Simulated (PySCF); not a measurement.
# VOF3: core binding energies at several levels of theory, part 3 of 3

PySCF 2.14.0. Atoms count from 0. Earlier steps stand in the parts before.

### 14 X-ray photoelectron lines: SCAN, X2C

What the job is given:

```
{"job": {"kind": "xps", "basis": "unc-def2-TZVP"}, "charge": 0, "multiplicity": 1}
O      0.067558    -0.131882     1.499713
V     -0.106027     0.064656    -0.009062
F     -0.720110     1.626489    -0.272242
F      1.414418    -0.118111    -0.744915
F     -1.194433    -1.110045    -0.576620
```

Method: delta-SCF UKS SCAN, unc-def2-TZVP on the ionised atom, pcseg-1 elsewhere, spin-free X2C.

What it wrote:

```text
ground state, core basis on atom 0 (O), 119 functions
  cycle   1  E = -1323.30808055  |g| = 1.53e+00
  cycle   2  E = -1308.96504352  |g| = 7.48e+00
  cycle   3  E = -1323.61790595  |g| = 6.70e-01
  cycle   4  E = -1323.63132144  |g| = 6.62e-01
  cycle   5  E = -1323.67121086  |g| = 4.25e-01
  cycle   6  E = -1323.70063193  |g| = 1.88e-01
  cycle   7  E = -1323.70592613  |g| = 6.49e-02
  cycle   8  E = -1323.70656061  |g| = 2.08e-02
  cycle   9  E = -1323.70661622  |g| = 1.06e-02
  cycle  10  E = -1323.70663481  |g| = 8.06e-04
  cycle  11  E = -1323.70663747  |g| = 2.12e-04
  E(ground) = -1323.70153396 Eh
hole in O 1s of atom 0
  cycle   1  E = -1303.02211943  |g| = 2.25e+00
  cycle   2  E = -1301.56032257  |g| = 2.85e+00
  cycle   3  E = -1302.73616779  |g| = 1.58e+00
  cycle   4  E = -1301.66954722  |g| = 2.78e+00
  cycle   5  E = -1303.23296838  |g| = 1.47e+00
  cycle   6  E = -1303.52080937  |g| = 1.06e+00
  cycle   7  E = -1303.84499895  |g| = 2.57e-01
  cycle   8  E = -1303.85566315  |g| = 1.82e-01
  cycle   9  E = -1303.86780245  |g| = 1.67e-02
  cycle  10  E = -1303.86777640  |g| = 1.79e-02
  cycle  11  E = -1303.86787723  |g| = 7.72e-03
  cycle  12  E = -1303.86789585  |g| = 2.29e-03
  cycle  13  E = -1303.86789870  |g| = 2.33e-04
  E(ion) = -1303.86433216 Eh   <S^2> = 0.7807   hole on atom = 1.000   binding energy = 539.798 eV
ground state, core basis on atom 2 (F), 119 functions
  cycle   1  E = -1323.70314420  |g| = 3.45e-01
  cycle   2  E = -1323.48418237  |g| = 1.06e+00
  cycle   3  E = -1323.68494438  |g| = 4.22e-01
  cycle   4  E = -1323.70604062  |g| = 2.22e-01
  cycle   5  E = -1323.71388383  |g| = 8.38e-02
  cycle   6  E = -1323.71452211  |g| = 5.34e-02
  cycle   7  E = -1323.71495726  |g| = 1.95e-02
  cycle   8  E = -1323.71503109  |g| = 2.05e-03
  cycle   9  E = -1323.71502934  |g| = 4.49e-04
  E(ground) = -1323.71631181 Eh
hole in F 1s of atom 2
  cycle   1  E = -1297.31311299  |g| = 2.60e+00
  cycle   2  E = -1296.59304291  |g| = 2.65e+00
  cycle   3  E = -1296.42236189  |g| = 1.87e+00
  cycle   4  E = -1295.69743200  |g| = 2.89e+00
  cycle   5  E = -1296.78617427  |g| = 2.24e+00
  cycle   6  E = -1294.85400115  |g| = 2.99e+00
  cycle   7  E = -1297.80100333  |g| = 1.20e+00
  cycle   8  E = -1297.56832366  |g| = 1.49e+00
  cycle   9  E = -1297.66126616  |g| = 1.38e+00
  cycle  10  E = -1298.03424744  |g| = 8.05e-01
  cycle  11  E = -1298.23356812  |g| = 6.88e-02
  cycle  12  E = -1298.23509760  |g| = 1.07e-02
  cycle  13  E = -1298.23513587  |g| = 2.98e-03
  cycle  14  E = -1298.23513684  |g| = 1.84e-03
  cycle  15  E = -1298.23513813  |g| = 2.76e-04
  E(ion) = -1298.24414100 Eh   <S^2> = 0.7570   hole on atom = 1.000   binding energy = 693.133 eV
```

It took 6.1 s on 1 thread of Arm Neoverse V1, shared host; peak memory 0.47 GiB.

The holes in one table. −ε is the ground-state orbital energy:

```csv
hole,stands for,environment,ΔSCF (eV),−ε (eV),⟨S²⟩
O1s on O0,O0,oxygen bonded to V,539.80,518.8,0.781
F1s on F2,"F2, F3, F4",fluorine bonded to V,693.13,668.0,0.757
```

Each hole run stands for the others of its class of like atoms.

### 15 X-ray photoelectron lines: SCAN, non-relativistic

Same as in step 14 but for these lines:

```diff
@@ -1,2 +1,2 @@
-{"job": {"kind": "xps", "basis": "unc-def2-TZVP"}, "charge": 0, "multiplicity": 1}
+{"job": {"kind": "xps", "x2c": false}, "charge": 0, "multiplicity": 1}
 O      0.067558    -0.131882     1.499713
```

Level: delta-SCF UKS SCAN, pcX-2 on the ionised atom, pcseg-1 elsewhere, non-relativistic.

What it wrote:

```text
ground state, core basis on atom 0 (O), 118 functions
  cycle   1  E = -1318.51976913  |g| = 1.54e+00
  cycle   2  E = -1304.10299226  |g| = 7.48e+00
  cycle   3  E = -1318.83498900  |g| = 6.66e-01
  cycle   4  E = -1318.84776910  |g| = 6.60e-01
  cycle   5  E = -1318.88599232  |g| = 4.32e-01
  cycle   6  E = -1318.91687893  |g| = 1.82e-01
  cycle   7  E = -1318.92183093  |g| = 6.43e-02
  cycle   8  E = -1318.92244014  |g| = 2.26e-02
  cycle   9  E = -1318.92250536  |g| = 1.15e-02
  cycle  10  E = -1318.92252679  |g| = 8.48e-04
  cycle  11  E = -1318.92252607  |g| = 2.24e-04
  E(ground) = -1318.91672048 Eh
hole in O 1s of atom 0
  cycle   1  E = -1298.25316979  |g| = 2.25e+00
  cycle   2  E = -1296.77638457  |g| = 2.86e+00
  cycle   3  E = -1297.95616265  |g| = 1.59e+00
  cycle   4  E = -1296.90957853  |g| = 2.78e+00
  cycle   5  E = -1298.45885977  |g| = 1.48e+00
  cycle   6  E = -1298.74436684  |g| = 1.07e+00
  cycle   7  E = -1299.07396314  |g| = 2.66e-01
  cycle   8  E = -1299.08619181  |g| = 1.82e-01
  cycle   9  E = -1299.09836483  |g| = 1.57e-02
  cycle  10  E = -1299.09834331  |g| = 1.70e-02
  cycle  11  E = -1299.09843041  |g| = 7.82e-03
  cycle  12  E = -1299.09845373  |g| = 2.26e-03
  cycle  13  E = -1299.09845512  |g| = 2.13e-04
  E(ion) = -1299.09420965 Eh   <S^2> = 0.7807   hole on atom = 1.000   binding energy = 539.398 eV
ground state, core basis on atom 2 (F), 118 functions
  cycle   1  E = -1318.91717539  |g| = 2.66e-01
  cycle   2  E = -1318.70262568  |g| = 1.05e+00
  cycle   3  E = -1318.91833537  |g| = 2.46e-01
  cycle   4  E = -1318.92731599  |g| = 8.97e-02
  cycle   5  E = -1318.92866627  |g| = 2.68e-02
  cycle   6  E = -1318.92870677  |g| = 1.98e-02
  cycle   7  E = -1318.92876817  |g| = 7.22e-03
  cycle   8  E = -1318.92877672  |g| = 1.15e-03
  cycle   9  E = -1318.92877646  |g| = 9.01e-05
  E(ground) = -1318.92978341 Eh
hole in F 1s of atom 2
  cycle   1  E = -1292.55397078  |g| = 2.59e+00
  cycle   2  E = -1291.83179171  |g| = 2.66e+00
  cycle   3  E = -1291.65757835  |g| = 1.88e+00
  cycle   4  E = -1290.96924942  |g| = 2.88e+00
  cycle   5  E = -1292.05609102  |g| = 2.22e+00
  cycle   6  E = -1290.17077722  |g| = 2.97e+00
  cycle   7  E = -1293.04385954  |g| = 1.19e+00
  cycle   8  E = -1292.82209780  |g| = 1.48e+00
  cycle   9  E = -1292.92986933  |g| = 1.35e+00
  cycle  10  E = -1293.27758190  |g| = 7.99e-01
  cycle  11  E = -1293.47299369  |g| = 7.32e-02
  cycle  12  E = -1293.47475206  |g| = 8.98e-03
  cycle  13  E = -1293.47477393  |g| = 4.14e-03
  cycle  14  E = -1293.47477853  |g| = 2.24e-03
  cycle  15  E = -1293.47477994  |g| = 4.12e-04
  E(ion) = -1293.48319657 Eh   <S^2> = 0.7570   hole on atom = 1.000   binding energy = 692.437 eV
```

Run time: 5.9 s. Hardware: 1 thread of Arm Neoverse V1, shared host; peak memory 0.47 GiB.

The holes in one table. −ε is the ground-state orbital energy:

```csv
hole,stands for,environment,ΔSCF (eV),−ε (eV),⟨S²⟩
O1s on O0,O0,oxygen bonded to V,539.40,518.4,0.781
F1s on F2,"F2, F3, F4",fluorine bonded to V,692.44,667.3,0.757
```

Each hole run stands for the others of its class of like atoms.

### 16 Summary of results

What follows sums up all 3 parts.

```
                                          quantity                 value
                                       point group                   C3v
              rotational constants (main isotopes)  3.97, 3.96, 3.40 GHz
                  O1s binding energies, SCAN/pcX-2          O0 539.78 eV
                  F1s binding energies, SCAN/pcX-2          F2 693.11 eV
                O1s binding energies, r2SCAN/pcX-2          O0 539.72 eV
                F1s binding energies, r2SCAN/pcX-2          F2 692.99 eV
                 O1s binding energies, B3LYP/pcX-2          O0 539.79 eV
                 F1s binding energies, B3LYP/pcX-2          F2 692.81 eV
                  O1s binding energies, PBE0/pcX-2          O0 539.32 eV
                  F1s binding energies, PBE0/pcX-2          F2 692.21 eV
                   O1s binding energies, PBE/pcX-2          O0 538.62 eV
                   F1s binding energies, PBE/pcX-2          F2 691.83 eV
                  O1s binding energies, TPSS/pcX-2          O0 539.51 eV
                  F1s binding energies, TPSS/pcX-2          F2 692.88 eV
                    O1s binding energies, HF/pcX-2          O0 540.10 eV
                    F1s binding energies, HF/pcX-2          F2 692.66 eV
             O1s binding energies, CAM-B3LYP/pcX-2          O0 539.98 eV
             F1s binding energies, CAM-B3LYP/pcX-2          F2 693.03 eV
                  O1s binding energies, SCAN/pcX-1          O0 539.96 eV
                  F1s binding energies, SCAN/pcX-1          F2 693.33 eV
               O1s binding energies, SCAN/cc-pCVTZ          O0 539.91 eV
               F1s binding energies, SCAN/cc-pCVTZ          F2 693.24 eV
              O1s binding energies, SCAN/def2-TZVP          O0 540.50 eV
              F1s binding energies, SCAN/def2-TZVP          F2 693.89 eV
          O1s binding energies, SCAN/unc-def2-TZVP          O0 539.80 eV
          F1s binding energies, SCAN/unc-def2-TZVP          F2 693.13 eV
O1s binding energies, SCAN/pcX-2, non-relativistic          O0 539.40 eV
F1s binding energies, SCAN/pcX-2, non-relativistic          F2 692.44 eV
```

In words: Single values in the summary come from the first run of each kind that ended normally (SCAN/pcX-2), which need not be the best level. The optimisation took 5 steps and gained 0.284 eV; among the close pairs (by a distance rule), V1–F4 changed most, from 1.623 to 1.699 Å. No frequency check was run at this level, so the end point may be a saddle.
